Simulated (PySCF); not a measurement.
# PBE0/def2-TZVPP (core potential) run of I2 (iodine)

Aim: the vertical singlet–triplet gap of I2 (iodine) at PBE0/def2-TZVPP (core potential), from 2 runs. The job is set up through a Python script.

Program for the calculation: PySCF 2.14.0.

2 further runs of the same task are left out: 2 set aside as unsound or not needed.

## 1. The molecule

The species is I2 (2 atoms), meant as a singlet with charge 0. As SMILES, `II`. The shape is that of a PBE0-D4/def2-TZVP optimisation.

Bond lengths: I1–I2 2.656 Å.

## 2. A single-point energy at PBE0/def2-TZVPP (core potential)

calc.py reads:

```python
from pyscf import gto, dft

molecule = gto.Mole()
molecule.atom = '''
I      0.000000     0.000000     0.008806
I      0.000000     0.000000     5.027333
'''
molecule.max_memory = 1860
molecule.spin = 0
molecule.unit = 'bohr'
molecule.basis = 'def2-tzvpp'
molecule.verbose = 3
molecule.ecp = 'def2-svp'
molecule.build()

calc0 = dft.RKS(molecule, xc='pbe0')
calc0.conv_tol = 1e-10
calc0.grids.level = 5
calc0.kernel()
if not calc0.converged:
    calc0 = calc0.newton().run(calc0.mo_coeff, calc0.mo_occ)

energy = calc0.e_tot
print('E = %.10f Eh' % energy)
```

Run with:

```bash
$ OMP_NUM_THREADS=1 python calc.py
```

Log:

```text
converged SCF energy = -595.460509865456
E = -595.4605098655 Eh
```

It took 10 s on 1 thread of Arm Neoverse V1, shared host; peak memory 0.48 GiB.

## 3. The triplet

job.py reads:

```python
from pyscf import gto, dft

mol = gto.Mole()
mol.atom = '''
I      0.000000     0.000000     0.004660
I      0.000000     0.000000     2.660350
'''
mol.basis = 'def2-tzvpp'
mol.max_memory = 1860
mol.ecp = {'I': 'def2-svp'}
mol.verbose = 3
mol.spin = 2
mol.build()

ks = dft.UKS(mol)
ks.xc = 'pbe0'
ks.conv_tol = 1e-10
ks.grids.level = 5
ks.kernel()
if not ks.converged:
    ks = ks.newton().run(ks.mo_coeff, ks.mo_occ)

etot = ks.e_tot
print('Final energy', etot)
```

Run with:

```bash
$ OMP_NUM_THREADS=1 python job.py
```

Log:

```text
WARN: HOMO -1.27654105009701 >= LUMO -1.3421457577425

WARN: HOMO 0.0677843761726518 >= LUMO 0.0321708264368334

WARN: HOMO -0.233277847971984 >= LUMO -0.246322923942431

WARN: HOMO -0.194885997695399 >= LUMO -0.195997219090597

converged SCF energy = -595.3950776251  <S^2> = 2.0065688  2S+1 = 3.004376
Final energy -595.3950776251005
```

Run time: 17 s. Hardware: 1 thread of Arm Neoverse V1, shared host; peak memory 0.5 GiB.

## 4. Results

Level: PBE0/def2-TZVPP (core potential).

| quantity | value |
| --- | --- |
| singlet: total energy | -595.46051 Eh |
| singlet: dipole moment | 0.00 D |
| singlet: HOMO energy | -7.34 eV |
| singlet: LUMO energy | -3.59 eV |
| singlet: HOMO–LUMO gap | 3.75 eV |
| triplet: total energy | -595.39508 Eh |
| triplet: dipole moment | 0.00 D |
| triplet: HOMO energy (highest over α and β) | -5.58 eV |
| triplet: LUMO energy (lowest over α and β) | -5.39 eV |
| triplet: ⟨S²⟩ | 2.007 |
| vertical energy of the triplet above the singlet | 1.781 eV |

In words: At this shape the triplet lies 1.78 eV (172 kJ/mol) above the singlet.
